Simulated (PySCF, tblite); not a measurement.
# C₆H₄BCl₃: geometry, infrared bands and NMR shifts

Wanted: the infrared bands and NMR shifts of C₆H₄BCl₃ (`Cl/C=C1/C=CC=C1B(Cl)Cl`), by calculation.

Computed with tblite 0.8.0 and PySCF 2.14.0, with density-fitted response routines of our own, on a single molecule in the gas phase. Atoms count from 0, in the outputs and in this text.

## 1. The molecule as given

14 atoms, charge 0, multiplicity 1; geometry from: force field or distance geometry start.

Bonds of the start (Å): Cl0–C1 1.76, C1–C2 1.32, C2–C3 1.46, C3–C4 1.33, C4–C5 1.45, C5–C6 1.33, C6–B7 1.57, B7–Cl8 1.84, B7–Cl9 1.86, C6–C2 1.45, C1–H10 1.09, C3–H11 1.09, C4–H12 1.08, C5–H13 1.10.

## 2. Geometry optimisation with GFN2-xTB

The job: settings as JSON, then the geometry in Å.

```
{"job": {"kind": "relax", "xc": "GFN2-xTB", "basis": "xTB"}, "charge": 0, "multiplicity": 1}
Cl     1.827400     2.294700     0.087800
C      0.087400     2.016100     0.038100
C     -0.338500     0.762100     0.022500
C     -1.741900     0.347300    -0.025400
C     -1.724900    -0.985900    -0.029800
C     -0.365400    -1.495500    -0.019100
C      0.452800    -0.450500     0.013200
B      2.025100    -0.518800     0.053100
Cl     2.930800    -0.084600    -1.486700
Cl     2.779700    -1.571500     1.388400
H     -0.606200     2.863000     0.044800
H     -2.644400     0.965300    -0.024400
H     -2.621300    -1.592900    -0.055500
H     -0.061400    -2.549300    -0.029300
```

Run with:

```console
$ OMP_NUM_THREADS=1 python probes_run.py task.json out
```

The driver reads the jobs from task.json and runs them one after another.

What it wrote:

```text
step      E/eV     max force
  0    -809.72586    2.647
  1    -809.93151    1.584
  2    -810.08117    1.032
  3    -810.18368    0.884
  4    -810.21394    0.693
  5    -810.24800    0.505
  6    -810.25940    0.370
  7    -810.27290    0.327
  8    -810.27903    0.234
  9    -810.28258    0.157
 10    -810.28600    0.195
 11    -810.28864    0.163
 12    -810.29122    0.171
 13    -810.29402    0.161
 14    -810.29687    0.144
 15    -810.29902    0.127
 16    -810.30034    0.124
 17    -810.30132    0.081
 18    -810.30224    0.085
 19    -810.30294    0.067
 20    -810.30342    0.052
 21    -810.30384    0.054
 22    -810.30434    0.062
 23    -810.30487    0.059
 24    -810.30529    0.051
 25    -810.30556    0.047
 26    -810.30581    0.045
 27    -810.30621    0.065
 28    -810.30685    0.077
 29    -810.30765    0.081
 30    -810.30838    0.068
 31    -810.30895    0.059
 32    -810.30950    0.063
 33    -810.31019    0.083
 34    -810.31098    0.075
 35    -810.31170    0.074
 36    -810.31235    0.086
 37    -810.31313    0.092
 38    -810.31425    0.094
 39    -810.31571    0.104
 40    -810.31720    0.096
 41    -810.31835    0.077
 42    -810.31924    0.083
 43    -810.32017    0.087
 44    -810.32116    0.096
 45    -810.32215    0.103
 46    -810.32310    0.124
 47    -810.32428    0.106
 48    -810.32602    0.059
 49    -810.32675    0.054
 50    -810.32741    0.058
 51    -810.32803    0.060
 52    -810.32881    0.060
 53    -810.32950    0.063
 54    -810.33009    0.063
 55    -810.33068    0.074
 56    -810.33136    0.105
 57    -810.33217    0.090
 58    -810.33311    0.072
 59    -810.33404    0.085
 60    -810.33487    0.089
 61    -810.33577    0.065
 62    -810.33657    0.073
 63    -810.33751    0.089
 64    -810.33873    0.125
 65    -810.34044    0.152
 66    -810.34243    0.116
 67    -810.34468    0.085
 68    -810.34597    0.089
 69    -810.34720    0.082
 70    -810.34823    0.064
 71    -810.34890    0.042
 72    -810.34918    0.043
 73    -810.34934    0.040
 74    -810.34950    0.035
 75    -810.34970    0.027
 76    -810.34978    0.026
 77    -810.34992    0.029
 78    -810.35006    0.038
 79    -810.35022    0.041
 80    -810.35035    0.035
 81    -810.35048    0.025
 82    -810.35061    0.028
 83    -810.35074    0.030
 84    -810.35081    0.019
 85    -810.35085    0.012
 86    -810.35088    0.013
 87    -810.35091    0.011
 88    -810.35093    0.011
 89    -810.35094    0.007
```

The steps of the relaxation: (not every step is listed)

```
step  energy from step 0 (eV)  largest force (eV/Å)
   0                   0.0000                2.6472
   1                  -0.2056                1.5843
   2                  -0.3553                1.0320
   3                  -0.4578                0.8837
   4                  -0.4881                0.6929
   5                  -0.5221                0.5048
   6                  -0.5335                0.3696
   7                  -0.5470                0.3272
   8                  -0.5532                0.2342
  15                  -0.5732                0.1265
  22                  -0.5785                0.0623
  29                  -0.5818                0.0809
  36                  -0.5865                0.0861
  43                  -0.5943                0.0870
  50                  -0.6015                0.0585
  57                  -0.6063                0.0899
  64                  -0.6129                0.1246
  71                  -0.6230                0.0422
  78                  -0.6242                0.0383
  84                  -0.6250                0.0191
  85                  -0.6250                0.0122
  86                  -0.6250                0.0133
  87                  -0.6250                0.0112
  88                  -0.6251                0.0107
  89                  -0.6251                0.0073
```

Close pairs (by a distance rule), those that changed most:

```
  bond  before (Å)  after (Å)  change (Å)
B7–Cl9       1.860      1.732      -0.128
B7–Cl8       1.838      1.726      -0.112
Cl0–C1       1.763      1.692      -0.071
 C5–C6       1.328      1.373      +0.045
 C6–B7       1.574      1.537      -0.037
 C2–C6       1.448      1.472      +0.024
C5–H13       1.097      1.075      -0.022
C3–H11       1.094      1.073      -0.021
```

The next job starts from the end point, and lists it.

## 3. Vibrational analysis with GFN2-xTB

The job: settings as JSON, then the geometry in Å.

```
{"job": {"kind": "ir", "xc": "GFN2-xTB", "basis": "xTB"}, "charge": 0, "multiplicity": 1}
Cl     1.591988     2.710536     0.221264
C      0.050194     2.063102    -0.033664
C     -0.280353     0.760325    -0.078678
C     -1.675791     0.341423    -0.114550
C     -1.724376    -0.996941     0.052675
C     -0.381668    -1.490762     0.166120
C      0.523926    -0.464361     0.061684
B      2.036555    -0.717397    -0.041814
Cl     3.122289     0.248877    -0.972942
Cl     2.689056    -2.151661     0.677300
H     -0.722430     2.814949    -0.131647
H     -2.498941     1.023303    -0.209874
H     -2.603047    -1.613413     0.095198
H     -0.128083    -2.528453     0.286761
```

What it wrote:

```text
mode    cm-1     km/mol
  1      26.8      0.22
  2      74.6      0.25
  3     121.9      0.71
  4     125.8      0.25
  5     173.7      0.52
  6     206.9      2.23
  7     267.4      2.07
  8     306.5      2.39
  9     353.8      2.03
 10     427.2      4.40
 11     444.0     13.89
 12     525.4      5.83
 13     648.4      1.31
 14     674.5     10.46
 15     737.8    119.97
 16     775.5     19.44
 17     784.3      6.55
 18     800.7     11.70
 19     808.4     26.98
 20     854.9      0.53
 21     870.2      2.65
 22     903.5     43.96
 23    1040.4     33.48
 24    1089.5      3.58
 25    1128.5      4.78
 26    1202.4    124.06
 27    1220.1     10.78
 28    1297.6     25.44
 29    1316.3     27.29
 30    1445.9    167.16
 31    1567.4      9.69
 32    1613.0    175.14
 33    3039.7      2.89
 34    3136.7     10.95
 35    3143.8     18.50
 36    3156.8     26.28
```

Which atoms move in the most intense modes:

```
cm⁻¹  km/mol                                  atoms
 738   120.0                                B7 73 %
 808    27.0  H10 37 %, H13 13 %, C1 13 %, H11 11 %
 904    44.0              C1 34 %, B7 22 %, C2 10 %
1040    33.5            H12 42 %, H13 23 %, C5 11 %
1202   124.1             C6 25 %, B7 17 %, H12 14 %
1316    27.3    C4 32 %, C5 18 %, H12 14 %, C3 13 %
1446   167.2              C6 40 %, C5 32 %, C3 13 %
1613   175.1                       C2 59 %, C1 35 %
```

## 4. NMR shieldings: PBE0/pcSseg-1

The job, as its differences from that of step 3:

```diff
@@ -1,2 +1,2 @@
-{"job": {"kind": "ir", "xc": "GFN2-xTB", "basis": "xTB"}, "charge": 0, "multiplicity": 1}
+{"job": {"kind": "nmr", "xc": "PBE0", "basis": "pcSseg-1"}, "charge": 0, "multiplicity": 1}
 Cl     1.591988     2.710536     0.221264
```

Level: GIAO PBE0/pcSseg-1 NMR shielding, non-relativistic, gas phase.

What it wrote:

```text
coarse grid: 14960 points
cycle   1  E = -1635.5732551217  dE =  1.819e+00  |g| = 4.446e-01  |ddm| = 4.010e+00
cycle   2  E = -1635.4783609252  dE =  9.489e-02  |g| = 7.543e-01  |ddm| = 1.217e+00
cycle   3  E = -1635.6238264200  dE = -1.455e-01  |g| = 1.463e-01  |ddm| = 8.026e-01
cycle   4  E = -1635.6292327542  dE = -5.406e-03  |g| = 5.318e-02  |ddm| = 1.985e-01
cycle   5  E = -1635.6298773718  dE = -6.446e-04  |g| = 2.015e-02  |ddm| = 6.085e-02
cycle   6  E = -1635.6299680938  dE = -9.072e-05  |g| = 5.463e-03  |ddm| = 2.140e-02
cycle   7  E = -1635.6299754264  dE = -7.333e-06  |g| = 1.801e-03  |ddm| = 7.968e-03
final grid: 135184 points
cycle   8  E = -1635.6835094092  dE = -4.771e-05  |g| = 6.738e-03  |ddm| = 4.657e-02
cycle   9  E = -1635.6835084409  dE =  9.683e-07  |g| = 6.305e-03  |ddm| = 1.289e-02
cycle  10  E = -1635.6835179907  dE = -9.550e-06  |g| = 1.483e-03  |ddm| = 7.846e-03
cycle  11  E = -1635.6835184983  dE = -5.076e-07  |g| = 5.515e-04  |ddm| = 2.305e-03
cycle  12  E = -1635.6835185791  dE = -8.073e-08  |g| = 1.381e-04  |ddm| = 6.170e-04
cycle  13  E = -1635.6835185836  dE = -4.497e-09  |g| = 4.098e-05  |ddm| = 1.968e-04
cycle  14  E = -1635.6835185839  dE = -3.565e-10  |g| = 1.551e-05  |ddm| = 5.176e-05
converged SCF energy = -1635.6835185839

GIAO shielding tensors (ppm)
atom      isotropic    diamagn.    paramagn.     s11        s22        s33       span
  0 Cl     648.314    1146.503    -498.189    413.595    732.571    798.775    385.180
  1 C       35.186     248.572    -213.387    -44.902     26.582    123.876    168.778
  2 C       32.571     255.747    -223.177    -61.229     28.291    130.651    191.880
  3 C       44.486     250.233    -205.746    -55.430     49.261    139.627    195.058
  4 C       50.937     253.269    -202.332    -44.476     46.990    150.297    194.774
  5 C       21.807     252.775    -230.968    -81.678     12.249    134.850    216.528
  6 C       47.430     250.617    -203.187    -45.779     38.026    150.043    195.822
  7 B       50.121     189.811    -139.689     23.141     37.831     89.392     66.251
  8 Cl     694.815    1146.804    -451.988    436.598    735.361    912.486    475.888
  9 Cl     710.810    1146.403    -435.593    464.434    776.137    891.859    427.426
 10 H       24.417      28.856      -4.439     19.100     25.116     29.036      9.937
 11 H       25.073      31.439      -6.366     23.358     24.752     27.109      3.751
 12 H       25.040      30.426      -5.385     23.545     24.791     26.785      3.240
 13 H       23.859      31.386      -7.526     20.348     22.129     29.102      8.754
```

Wall time 2.4 min (1 thread of AMD EPYC, shared host); peak memory 0.93 GiB.

Shifts follow as δ = σ(reference) − σ, with reference shieldings (ppm) from runs at the same level and on the same kind of geometry: 1H TMS 31.72, 13C TMS 186.9, 11B BF3·OEt2 100.1, 35Cl HCl 950. The references are single molecules in the gas phase. Atoms listed in one row are averaged.

```
   atoms                      environment  σ (ppm)  δ (ppm)  δ scaled to CDCl3
      C5                        alkene CH     21.8    165.1              159.2
      C2  fully substituted alkene carbon     32.6    154.4              148.7
      C1                        alkene CH     35.2    151.7              146.2
      C3                        alkene CH     44.5    142.4              137.1
      C6  fully substituted alkene carbon     47.4    139.5              134.2
      C4                        alkene CH     50.9    136.0              130.8
     H13         hydrogen on an alkene CH    23.86     7.86               7.51
     H10         hydrogen on an alkene CH    24.42     7.30               6.99
     H12         hydrogen on an alkene CH    25.04     6.68               6.40
     H11         hydrogen on an alkene CH    25.07     6.64               6.37
     Cl0             chlorine bonded to C      648      301                  –
Cl8, Cl9             chlorine bonded to B      703      247                  –
      B7          boron bonded to C, 2 Cl     50.1     49.9                  –
```

The scaled column applies a straight-line fit of computed shieldings to shifts measured in CDCl3, with any fitted terms for Cl, Br or S neighbours (root-mean-square error 0.16 ppm for H, 1.9 ppm for C).

The run also stored atomic charges by several schemes (e):

```
   atoms  Mulliken    IAO  Hirshfeld  ESP fit
     Cl0     -0.02   0.06       0.03     0.05
      C1     -0.02  -0.12       0.01    -0.38
      C2     -0.18   0.00      -0.02     0.40
      C3     -0.02  -0.15      -0.04    -0.44
      C4     -0.05  -0.17      -0.05    -0.06
      C5     -0.07  -0.09      -0.02    -0.17
      C6     -0.21  -0.19      -0.12    -0.12
      B7      0.55   0.10       0.13     0.17
Cl8, Cl9     -0.19  -0.05      -0.07    -0.12
```

Mayer bond orders: Cl0–C1 1.13, C1–C2 1.65, C2–C3 1.10, C3–C4 1.65, C4–C5 1.17, C5–C6 1.60, C6–B7 1.03, B7–Cl8 1.14, B7–Cl9 1.10, C6–C2 1.06.

Ring of atoms C2, C3, C4, C5, C6: NICS(0) 0.4, NICS(1) -4.1, NICS(1)zz -4.4 ppm.

Orbitals, density, ELF and potential are computed afterwards from the orbital file.

Frontier orbitals at PBE0/pcSseg-1, with the share of their density that lies nearest to each atom:

```
orbital  energy (eV)                                  lies on
   HOMO        -7.04                C6 31 %; C3 25 %; C4 15 %
   LUMO        -2.86  C1 23 %; C3, C5 about 15 % each; C6 9 %
```

ELF in a plane through or near 11 of the atoms.

Ten even steps from ' ' (0.00) to '@' (1.00):
```
                                                        
                    ....::..                            
                  --++**##++..                          
                --##%%@@%%##..  ..==--                  
              ..**%%==::++**..++@@@@@@++                
                **@@==--++%%++@@@@@@@@++                
      ..--==--    **%%##**++%%::%%%%==                  
    ..==**####**..      ..**%%%%--    ::##%%--          
    ::++**######++..    ::++----****++@@@@@@@@..        
      ..::--++##====####**@@++++@@++::@@@@@@%%..        
            ::--==::@@##**::==..==++==++==--            
    ..==++**##%%++--##****%%**==++++##++..              
  ..==##%%%%::==##--  ..++--++##**..--%%%%--            
    --##%%%%==**%%==  ::%%@@****++**@@@@@@@@::          
    ..==++##%%%%##::  ++@@@@@@--  ::%%@@@@@@..          
        ..--==++==    --@@@@@@..    ::**++..            
                        --++::                          
                                                        
                                                        
                                                        
```
The map spans 11.3 Å across and 11.0 Å up, centred on the molecule. Atoms in the plane (x, y in Å): C1 (0.3, 2.0), C2 (0.4, 0.7), C3 (1.7, 0.0), C4 (1.5, -1.3), C5 (0.1, -1.5), C6 (-0.6, -0.4), B7 (-2.1, -0.3), H10 (1.2, 2.6), H11 (2.6, 0.6), H12 (2.3, -2.1), H13 (-0.3, -2.5).

On the surface of density 0.002 e/bohr³ the electrostatic potential runs from -0.67 V near Cl9 to 1.52 V near H10.

## 5. Outcome

```
                                   quantity                                         value
  strongest single infrared mode (GFN2-xTB)                         1613 cm⁻¹, 175 km/mol
               zero-point energy (GFN2-xTB)                                 51.9 kcal/mol
     13C shifts against TMS (PBE0/pcSseg-1)  165.1, 154.4, 151.7, 142.4, 139.5, 136.0 ppm
      1H shifts against TMS (PBE0/pcSseg-1)                    7.86, 7.30, 6.68, 6.64 ppm
    35Cl shifts against HCl (PBE0/pcSseg-1)                                  301, 247 ppm
11B shifts against BF3·OEt2 (PBE0/pcSseg-1)                                      49.9 ppm
      surface potential, least and greatest                            -0.67 V and 1.52 V
```

Over 89 steps the energy fell by 0.625 eV; of the bonded pairs, B7–Cl9 changed most, 1.860 to 1.732 Å. All 36 modes are real, so the xTB geometry is a minimum. The strongest single mode, at 1613 cm⁻¹, moves mainly C2 and C1. GFN2-xTB is a fitted tight-binding method: band positions and strengths are rough. Its intensities can rank the bands wrongly. At PBE0/pcSseg-1: The widest tensor belongs to Cl8, Cl9: span 452 ppm, with a paramagnetic part of -444 ppm. By nearest atom (PBE0/pcSseg-1), the HOMO sits on C6 31 %; C3 25 % and the LUMO on C1 23 %; C3, C5 about 15 % each.
